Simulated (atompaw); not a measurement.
**Francium: generating and testing a PAW (atompaw) potential**

Do these settings give a usable potential? It is generated, then checked for scattering, ghosts and hardness.

Program: atompaw 4.2.0.5. Reference atom: PBE, scalar-relativistic, spherical and spin-unpolarised. All values are calculated.

## 1. The design

Typed settings, in words:

* element: francium (Fr, Z = 87)
* type: PAW
* frozen core: [Xe] 4f14 5d10
* valence charge: 9
* reference configuration: 6s2 6p6 7s1 7p0
* partial waves: 6s (bound): rc 3.00 bohr; 7s (bound): rc 3.00 bohr; 6p (bound): rc 2.40 bohr; 7p (bound, empty): rc 3.00 bohr; 6d channel at 0.2 Ry: rc 3.00 bohr
* local potential: bessel scheme, radius 2.10 bohr
* core correction: smooth core density matched at 2.85 bohr
* augmentation charge: sinc compensation charge, radius 2.25 bohr; PAW radius 3.00 bohr; waves and projectors: custom polynom gramschmidtortho

The outer shells as boxes (Hund's rule for the drawing; the calculation is spin-unpolarised):

```
[Xe] core
4f [↑↓][↑↓][↑↓][↑↓][↑↓][↑↓][↑↓]
5d [↑↓][↑↓][↑↓][↑↓][↑↓]
6s [↑↓]
6p [↑↓][↑↓][↑↓]
7s [↑ ]
7p [  ][  ][  ]
```

## 2. Generating the potential

Fr.input

```
Fr 87
GGA-PBE scalarrelativistic loggrid 2001 logderivrange -4 5 226
7 7 5 4 0 0
7 0 1
7 1 0
0 0 0
c
c
c
c
c
v
v
c
c
c
c
v
v
c
c
c
c
2
3.00 2.25 2.10 2.85
n
n
y
0.2
n
custom polynom gramschmidtortho sinc
bessel
3.00
3.00
2.40
3.00
3.00
PWSCFOUT
UPFDX 0.0125d0 UPFXMIN -7.d0 UPFZMESH 87.d0
END
```

Started as:

```bash
atompaw < Fr.input > Fr.log
```

Output in the file Fr (summary file):

```text
 Completed calculations for Fr (AE)

 Exchange-correlation type: GGA, Perdew-Burke-Ernzerhof

 Radial integration grid is logarithmic 
 r0 =   7.9439872E-05 h =   6.9112689E-03   n =      2001 rmax =   8.0000000E+01

 Scalar relativistic calculation

 AEatom converged in 109 iterations
   nz     =  87.00
   delta  =       1.160172401537E-14

 All Electron Orbital energies:         
  n  l      occupancy      energy
  1  0      2.0000000E+00 -7.4542579E+03
  2  0      2.0000000E+00 -1.3636450E+03
  3  0      2.0000000E+00 -3.3637033E+02
  4  0      2.0000000E+00 -8.1383084E+01
  5  0      2.0000000E+00 -1.6300936E+01
  6  0      2.0000000E+00 -2.0914564E+00
  7  0      1.0000000E+00 -1.5945477E-01
  2  1      6.0000000E+00 -1.1521223E+03
  3  1      6.0000000E+00 -2.7678586E+02
  4  1      6.0000000E+00 -6.1890360E+01
  5  1      6.0000000E+00 -1.0550295E+01
  6  1      6.0000000E+00 -8.9726716E-01
  7  1      0.0000000E+00 -4.4502017E-02
  3  2      1.0000000E+01 -2.2077143E+02
  4  2      1.0000000E+01 -4.0818921E+01
  5  2      1.0000000E+01 -4.2350020E+00
  4  3      1.4000000E+01 -1.7946375E+01

 Total energy
   Total                    :   -48517.20280015064782

 ---
 Completed calculations for Fr (SC)

 Exchange-correlation type: GGA, Perdew-Burke-Ernzerhof

 Radial integration grid is logarithmic 
 r0 =   7.9439872E-05 h =   6.9112689E-03   n =      2001 rmax =   8.0000000E+01

 Scalar relativistic calculation

 SCatom converged in   4 iterations
   nz     =  87.00
   delta  =       1.875750572708E-16

 Valence Electron Orbital energies:         
  n  l      occupancy      energy
   6  0      2.0000000E+00 -2.0914564E+00
   7  0      1.0000000E+00 -1.5945477E-01
   6  1      6.0000000E+00 -8.9726717E-01
   7  1      0.0000000E+00 -4.4502018E-02

 Total energy
   Total                    :   -48517.20280014102900
   Valence                  :     -885.40972022558981

 PAW parameters: 
       lmax =            2
         rc =    3.0016088881595420     
        irc =         1526
   rc_shape =    2.2609334223595345     
    rc_vloc =    2.1099463986248193     
    rc_core =    2.8598473431756375     
   Vloc: truncated form - Vps(r)=A.sin(qr)/r for r<rc
   Projector type: polynomial pseudization + Gram-Schmidt ortho.
   Sinc^2 compensation charge shape zeroed at   2.2609E+00

 Number of basis functions     5
 No.   n  nodes  l      Energy         Cp coeff         Occ
  1    6    5    0   -0.2091456E+01  0.1000000E+01  0.2000000E+01
  2    7    6    0   -0.1594548E+00  0.3512920E-01  0.1000000E+01
  3    6    4    1   -0.8972672E+00  0.1000000E+01  0.6000000E+01
  4    7    5    1   -0.4450202E-01  0.4394036E-01  0.0000000E+00
  5  999    3    2    0.2000000E+00  0.1000000E+01  0.0000000E+00

 Eigenvalues of overlap operator (in the basis of projectors):
    1        4.92732168E-01
    2        1.00034226E+00
    3        2.49202847E+00
    4        2.70355565E+00
    5        4.25028199E+01

 Orbital leakage outside PAW augmentation regions
   orb  is_core?  %out_of_sphere
   1 0    T           0.00
   2 0    T           0.00
   3 0    T          -0.00
   4 0    T           0.00
   5 0    T           0.00
   6 0    F           3.23
   7 0    F          93.42
   2 1    T           0.00
   3 1    T          -0.00
   4 1    T          -0.00
   5 1    T           0.00
   6 1    F          16.23
   7 1    F          97.93
   3 2    T           0.00
   4 2    T           0.00
   5 2    T           0.03
   4 3    T           0.00

 Summary of PAW energies
   Total valence energy     :   -885.40972364365564
   Smooth energy            :     26.68234432160884
   One center               :   -912.09206796526450
   Smooth kinetic           :     10.49205749035036
   Vloc energy              :      6.91570478275458
   Smooth exch-corr         :     -7.71886903588902
   One-center xc            :   -848.01685067062112
```

Run time: 75 s. Hardware: 1 thread of Intel Xeon 6975P-C, shared host.

Partial waves on a coarse radial grid (AE all-electron, PS pseudo):

```
r (bohr)    6s AE   6s PS
   0.115  -0.2314  0.1280
   0.231   0.2578  0.2545
   0.346   0.1836  0.3747
   0.462  -0.2521  0.4883
   0.577  -0.4767  0.5912
   0.692  -0.4173  0.6824
   0.808  -0.1817  0.7611
   0.923   0.1086  0.8247
   1.038   0.3800  0.8732
   1.154   0.5993  0.9066
   1.269   0.7529  0.9242
   1.385   0.8480  0.9272
   1.500   0.8928  0.9162
   1.615   0.8992  0.8927
   1.731   0.8772  0.8579
   1.846   0.8360  0.8144
   1.962   0.7819  0.7633
   2.077   0.7212  0.7075
   2.192   0.6576  0.6489
   2.308   0.5935  0.5886
   2.423   0.5319  0.5296
   2.538   0.4736  0.4727
   2.654   0.4189  0.4187
   2.769   0.3692  0.3691
   2.885   0.3237  0.3237
   3.000   0.2831  0.2831
```

## 3. Does it scatter like the atom?

Taken from the files of the generation run. The phase is arctan(r·u′/u) with u = r·R, unwrapped, with energies in Ry. A pole is an energy at which the radial function vanishes at the test radius. The pseudo phase is shifted by a multiple of π to meet the all-electron one at the reference energy. Levels narrower than the energy grid can be missing from the poles. The last column is the largest difference on the grid between −1 and +1 Ry.

| channel | radius (bohr) | reference (Ry) | poles AE | poles PS | window around the reference with phases within 0.05 rad (Ry) | largest difference near zero (rad) |
| --- | --- | --- | --- | --- | --- | --- |
| s | 3.00 | -0.16 | -1.88, 3.96 | -1.88, 3.54 | below 4.0 | 0.008 |
| p | 3.00 | -0.04 | -0.30 | -0.30, 4.62 | below 2.0 | 0.001 |
| d | 3.00 | 0.20 | 1.87 | 1.75 | below 2.6 | 0.007 |

Phases (rad) along the scan:

```
E (Ry)    s AE    s PS    p AE    p PS
 -4.00   1.367   1.367   1.381   1.381
 -3.52   1.339   1.339   1.363   1.362
 -3.04   1.288   1.288   1.337   1.337
 -2.56   1.118   1.118   1.298   1.298
 -2.08  -1.324  -1.324   1.226   1.226
 -1.60  -1.681  -1.681   1.036   1.035
 -1.12  -1.771  -1.771  -0.248  -0.248
 -0.64  -1.848  -1.848  -1.418  -1.418
 -0.16  -1.956  -1.956  -1.609  -1.609
  0.32  -2.171  -2.172  -1.703  -1.703
  0.80  -2.792  -2.800  -1.785  -1.786
  1.28  -3.892  -3.910  -1.895  -1.898
  1.76  -4.345  -4.359  -2.109  -2.130
  2.24  -4.513  -4.527  -2.756  -2.909
  2.72  -4.599  -4.616  -3.916  -4.078
  3.20  -4.654  -4.676  -4.350  -4.437
  3.68  -4.693  -4.727  -4.507  -4.575
  4.16  -4.725  -4.787  -4.588  -4.654
  4.64  -4.755  -4.911  -4.638  -4.715
```

## 4. Cutoff and ghost test in a Bessel basis

A separate test, outside the generator: the pseudo-atom's Hamiltonian at the reference potential is diagonalised in spherical Bessel functions j_l(qr) that vanish at 20 bohr, with q² up to the cutoff.

All-electron valence levels (Ry): 6s -2.0915, 7s -0.1595, 6p -0.8973, 7p -0.0445. The lowest levels of each channel (Ry) by cutoff; the last column sums, over occupied levels, occupation times the distance from the level at 400 Ry. A positive value at high cutoff is not a bound level.

```
cutoff (Ry)     s #1     s #2     p #1     p #2     d #1    f #1  Σ f·Δε (mRy)
          8  -2.0911  -0.1594  -0.8966  -0.0435  -0.0153  0.0777           4.7
         10  -2.0913  -0.1594  -0.8969  -0.0435  -0.0153  0.0777           2.8
         12  -2.0914  -0.1594  -0.8970  -0.0435  -0.0153  0.0777           1.9
         15  -2.0914  -0.1594  -0.8972  -0.0436  -0.0153  0.0777           0.4
         18  -2.0915  -0.1594  -0.8972  -0.0436  -0.0153  0.0777           0.1
         21  -2.0915  -0.1594  -0.8972  -0.0436  -0.0153  0.0777           0.1
        400  -2.0915  -0.1594  -0.8973  -0.0436  -0.0153  0.0777           0.0
```

The sum stays within 10 mRy from 8 Ry and within 1 mRy from 15 Ry. The sum leaves out empty levels, which can need more. Ghost test: no level below the all-electron spectrum of its channel (s, p, d, f tested).

## 5. Summary of results

```
                                                quantity                              value
               cutoffs for 10 and 1 mRy, occupied levels                     8 Ry and 15 Ry
                                            bound ghosts                         none found
largest phase difference near zero energy, channels read                          0.008 rad
         lowest eigenvalue of the overlap (Bessel basis)                          0.420 (s)
        share of valence orbitals outside the PAW sphere  6s 3 %, 7s 93 %, 6p 16 %, 7p 98 %
                                                UPF file                            written
```

It counts as soft on the atom at that tolerance, with 8 Ry needed at the looser tolerance. The slowest occupied level is 6p: taken alone it needs 8 Ry to come within 1 mRy, against 6 Ry or less for 7s. The Bessel-basis test finds no level below the valence levels. Near zero energy the phases of the channels with partial waves agree within 0.008 rad. These are tests on the free atom; a crystal test is still owed.
